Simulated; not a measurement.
**LuP: stress in a strained cell**

Aim: deform LuP (z strained by -2 % at fixed volume) and compute stress, forces and field gradients with LAPW, PAW and all-electron datasets made for the crystal.

Program: an electronic-structure code. Level of theory: DFT PBE, scalar-relativistic. These are calculated values, not measurements.

2 further runs of the same task are left out: 1 that didn't finish, 1 set aside as unsound or not needed.

### 1 The system as given

It takes space group Fm-3m (No. 225, cubic). The conventional cell has a = 5.525 Å, b = 5.525 Å, c = 5.525 Å, α = 90.00°, β = 90.00°, γ = 90.00°. Around Lu (site symmetry m-3m) lie 6 P at 2.76 Å. P (site symmetry m-3m) has 6 Lu at 2.76 Å as nearest neighbours.

As a file:

```cif
data_structure
_symmetry_space_group_name_H-M 'Fm-3m'
_symmetry_Int_Tables_number 225
_cell_length_a 5.5249
_cell_length_b 5.5249
_cell_length_c 5.5249
_cell_angle_alpha 90.000
_cell_angle_beta 90.000
_cell_angle_gamma 90.000
_cell_volume 168.65
loop_
_atom_site_label
_atom_site_type_symbol
_atom_site_symmetry_multiplicity
_atom_site_Wyckoff_symbol
_atom_site_fract_x
_atom_site_fract_y
_atom_site_fract_z
_atom_site_occupancy
Lu1 Lu 4 a 0.00000 0.00000 0.00000 1
P1 P 4 b 0.50000 0.00000 0.00000 1
```

The file gives the conventional cell by its symmetry; the runs use the cell typed in the input.

Atoms are numbered in the order of the input: Lu1, P2.

### 2 After the deformation

Space group Fm-3m before, I4/mmm after.

### 3 LAPW, all electrons

The input, input.yaml:

```yaml
crystal:
  lattice:
    - [0.0, 2.7905181737, 2.7072226119]
    - [2.7905181737, 0.0, 2.7072226119]
    - [2.7905181737, 2.7905181737, 0.0]
  atoms:
    - { symbol: Lu, position: [0.0, 0.0, 0.0] }
    - { symbol: P, position: [0.5, 0.5, 0.5] }
kpoints:
  mp_grid: { grid: [12, 12, 12] }
scf:
  occupations: { method: fermi_dirac, width: 0.05 }
hamiltonian:
  xc: pbe
  pseudopotentials: { kind: all_electron, lapw: { basis_error: 0.00025 } }
output:
  forces: true
  stress: true
  eigenvalues: true
```

Run with:

```sh
$ dft run input.yaml --threads 1 --pin off --max-ram 2048MiB --backend cpu --events-out ev --progress --plain --runs-dir out
```

Log, shortened:

```text
LAPW: plane waves up to 8.281 Å⁻¹, error target 2.5e-4 eV per atom; small_component_spin mean_spin; P in spheres of 1.156 Å, 13 of its electrons in bands, Dirac shells []; Lu in spheres of 1.551 Å, 41 of its electrons in bands, Dirac shells []
[...]
Pseudopotentials: kind: all_electron
Pseudopotential: Lu, LAPW, valence charge 41, Koelling and Harmon's equation, gaussian nucleus
Pseudopotential: P, LAPW, valence charge 13, Koelling and Harmon's equation, gaussian nucleus
Functional definition: PBE
[...]
Crystal: 2 atoms, lattice volume = 42.162 Å³
Basis set: ecut = 261.27778574920063 eV, 403 PW (Γ), exchange–correlation at level 2
Bands: 33, of which v1, the nominal top of the filled ones, is band 27 counted from 1 (26 counted from 0)
Symmetry: 16 space group operations
Space group: I4/mmm (ITA 139), of the structure as read, at distance tolerance 3.5e-5 Å
k-points: 163 of 1728
[...]
SCF iter   1: F=—  HF=-405555.658102 eV  |F-HF|=—  |Δ(HF+E_count)|=         —  Δρ=4.16e-2  dr2=1.44e0  ethr=2.67e-3  ⟨swp⟩=2.0  Hψ=32626  notcnv=0
[...]
the basis was enlarged: its passes take 1.1 MiB over the memory plan, 1 of 1 planned eigensolver slots
[...]
SCF iter   7: F=-405555.173542 eV  HF=-405555.173542 eV  |F-HF|=2.52e-8  |Δ(HF+E_count)|=   2.50e-6  Δρ=8.20e-6  dr2=1.66e-8  ethr=3.56e-9  ⟨swp⟩=3.0  Hψ=16228  notcnv=0
[...]
SCF converged after 7 iterations
Free energy (F): -405555.173542 eV
[...]
E sigma→0 (E₀):  -405555.172607 eV
Entropy (-TS):   -0.001869 eV (-0.935 meV/atom)
Fermi energy:    13.910664 eV
[...]
--- Forces (eV/Å), atoms counted from 1 ---
  atom   1  Lu    -0.00000000     0.00000000     0.00000000
  atom   2  P      0.00000000     0.00000000    -0.00000000
[...]
--- Stress (GPa, compression-positive) ---
       -1.799430       0.000000       0.000000
        0.000000      -1.799430       0.000000
        0.000000       0.000000       4.213388
  P = ⅓ Tr σ = 0.2048 GPa (2.048 kbar)
--- Band table (eV; the first three rows and the last of 163) ---
[...]
```

It took 46 s on 1 thread of Arm Neoverse V1, shared host.

In short: pressure 0.20 GPa; no gap.

### 4 Frozen-core PAW

input.yaml, as its differences from that of step 3:

```diff
@@ -14,3 +14,3 @@
   xc: pbe
-  pseudopotentials: { kind: all_electron, lapw: { basis_error: 0.00025 } }
+  pseudopotentials: { kind: paw }
 output:
@@ -19 +19,2 @@
   eigenvalues: true
+  efg: { contact_densities: true }
```

Run with:

```sh
$ dft run input.yaml --threads 1 --pin off --max-ram 2048MiB --backend cpu --events-out ev --progress --plain --runs-dir out
```

Log, shortened:

```text
Lu: output.efg is read without spin–orbit coupling, which moves field gradients at and beside such atoms by some per cent and up to a factor of two; PAW files take it under magnetization.noncollinear and magnetization.spin_orbit
[...]
Pseudopotentials: kind: paw
Pseudopotential: Lu, paw, valence charge 25, recommended cutoff 420 eV (normal)
Pseudopotential: P, paw, valence charge 5, recommended cutoff 420 eV (normal)
[... 1 set-up line as earlier in the session ...]
[...]
Crystal: 2 atoms, lattice volume = 42.162 Å³
Basis set: ecut = 420 eV, 845 PW (Γ), exchange–correlation on 54×54×54 points (8 copies of the dense FFT grid, shifted against one another)
Bands: 19, of which v1, the nominal top of the filled ones, is band 15 counted from 1 (14 counted from 0)
[... 2 set-up lines as earlier in the session ...]
k-points: 163 of 1728
[...]
  atom   1  Lu     0.00000000    -0.00000000     0.00000000
  atom   2  P      0.00000000    -0.00000000     0.00000000
[...]
--- Stress (GPa, compression-positive) ---
       -1.800724       0.000000       0.000000
        0.000000      -1.800724       0.000000
        0.000000       0.000000       4.216919
  P = ⅓ Tr σ = 0.2052 GPa (2.052 kbar)
--- PAW observables at the nuclei: V_zz in 10²¹ V/m², potentials from the cell's mean, atoms counted from 1 ---
  atom   1  Lu V_zz =    -7.102664   η = 0.0000   by run symmetry: allowed
            electrostatic potential = -13868.513149 V   contact ρ = 6964841.442008 e/Å³
  atom   2  P  V_zz =    -1.119095   η = 0.0000   by run symmetry: allowed
            electrostatic potential = -1500.708847 V   contact ρ = 16018.341478 e/Å³
--- Band table (eV; the first three rows and the last of 163) ---
  k-point 0: bands = ["-43.1420", "-13.7887", "-13.7887", "-13.7738", "1.4440", "7.9981", "7.9981", "8.0016", "8.0515", "8.1050", "8.1050", "8.1077", "13.0709", "13.0709", "13.1601", "14.0555", "14.0555", "14.3431", "14.8957"]
[...]
```

Wall time 11 s (1 thread of Arm Neoverse V1, shared host).

Result: pressure 0.21 GPa; no gap; Vzz Lu1 -7.10 (η = 0.00), P2 -1.12 (η = 0.00) (10²¹ V/m²).

### 5 All-electron PAW on datasets made for the crystal

input.yaml, as its differences from that of step 4:

```diff
@@ -14,3 +14,3 @@
   xc: pbe
-  pseudopotentials: { kind: paw }
+  pseudopotentials: { kind: all_electron, datasets: crystal }
 output:
```

Run with:

```sh
$ dft run input.yaml --threads 1 --pin off --max-ram 2048MiB --backend cpu --events-out ev --progress --plain --runs-dir out
```

Log, shortened:

```text
[...]
Lu: output.efg is read without spin–orbit coupling, which moves field gradients at and beside such atoms by some per cent and up to a factor of two; PAW files take it under magnetization.noncollinear and magnetization.spin_orbit
[...]
[... 1 set-up line as earlier in the session ...]
Pseudopotential: Lu, paw, valence charge 25, recommended cutoff 340 eV (normal), Koelling and Harmon's equation, gaussian nucleus
Pseudopotential: P, paw, valence charge 5, recommended cutoff 340 eV (normal), Koelling and Harmon's equation, gaussian nucleus
[... 1 set-up line as earlier in the session ...]
[...]
Crystal: 2 atoms, lattice volume = 42.162 Å³
Basis set: ecut = 340 eV, 601 PW (Γ), exchange–correlation on 48×48×48 points (8 copies of the dense FFT grid, shifted against one another)
Bands: 19, of which v1, the nominal top of the filled ones, is band 15 counted from 1 (14 counted from 0)
[... 1 set-up line as earlier in the session ...]
[...]
  atom   1  Lu    -0.00000000    -0.00000000    -0.00000000
  atom   2  P      0.00000000     0.00000000    -0.00000000
[...]
--- Stress (GPa, compression-positive) ---
       -1.798474       0.000000       0.000000
        0.000000      -1.798474       0.000000
        0.000000       0.000000       4.215530
  P = ⅓ Tr σ = 0.2062 GPa (2.062 kbar)
--- PAW observables at the nuclei: V_zz in 10²¹ V/m², potentials from the cell's mean, atoms counted from 1 ---
  atom   1  Lu V_zz =    -7.443960   η = 0.0000   by run symmetry: allowed
            electrostatic potential = -13868.507602 V   contact ρ = 6961817.555871 e/Å³
  atom   2  P  V_zz =    -1.119072   η = 0.0000   by run symmetry: allowed
            electrostatic potential = -1500.447722 V   contact ρ = 16031.297172 e/Å³
--- Band table (eV; the first three rows and the last of 163) ---
  k-point 0: bands = ["-41.8007", "-12.4466", "-12.4466", "-12.4324", "2.7893", "9.3365", "9.3365", "9.3396", "9.3900", "9.4433", "9.4433", "9.4460", "14.4154", "14.4154", "14.5039", "15.4012", "15.4012"]
[...]
```

Wall time 30 s (1 thread of Arm Neoverse V1, shared host).

Read from it: pressure 0.21 GPa; no gap; Vzz Lu1 -7.44 (η = 0.00), P2 -1.12 (η = 0.00) (10²¹ V/m²).

### 6 Stress and forces compared

Stress (GPa, compression positive):

```
          method     xx     yy    zz    yz    xz    xy
            LAPW  -1.80  -1.80  4.21  0.00  0.00  0.00
             PAW  -1.80  -1.80  4.22  0.00  0.00  0.00
crystal datasets  -1.80  -1.80  4.22  0.00  0.00  0.00
```

| method | pressure (GPa) | Vzz Lu1 (10²¹ V/m²) | Vzz P2 (10²¹ V/m²) | SCF cycles, all passes | time |
| --- | --- | --- | --- | --- | --- |
| LAPW | 0.20 | – | – | 7 | 46 s |
| PAW | 0.21 | -7.10 | -1.12 | 7 | 11 s |
| crystal datasets | 0.21 | -7.44 | -1.12 | 10 | 30 s |

### 7 Outcome

```
                                 quantity                                           value
                                 pressure  LAPW 0.20, PAW 0.21, crystal datasets 0.21 GPa
largest shear or deviatoric stress (LAPW)                                        4.01 GPa
```

What this shows: The largest part of the stress beyond the pressure is 4.01 GPa in size, in the zz component; the atoms are carried along and not relaxed. No run of the undeformed cell stands beside it, so the pressure holds what the given cell had before the change. PAW: stress within 0.01 GPa of LAPW. Crystal datasets: stress within 0.01 GPa of LAPW. Spin-orbit coupling is left out, though the cell holds Lu; in elements this heavy it can shift bands and gaps by tenths of an eV.
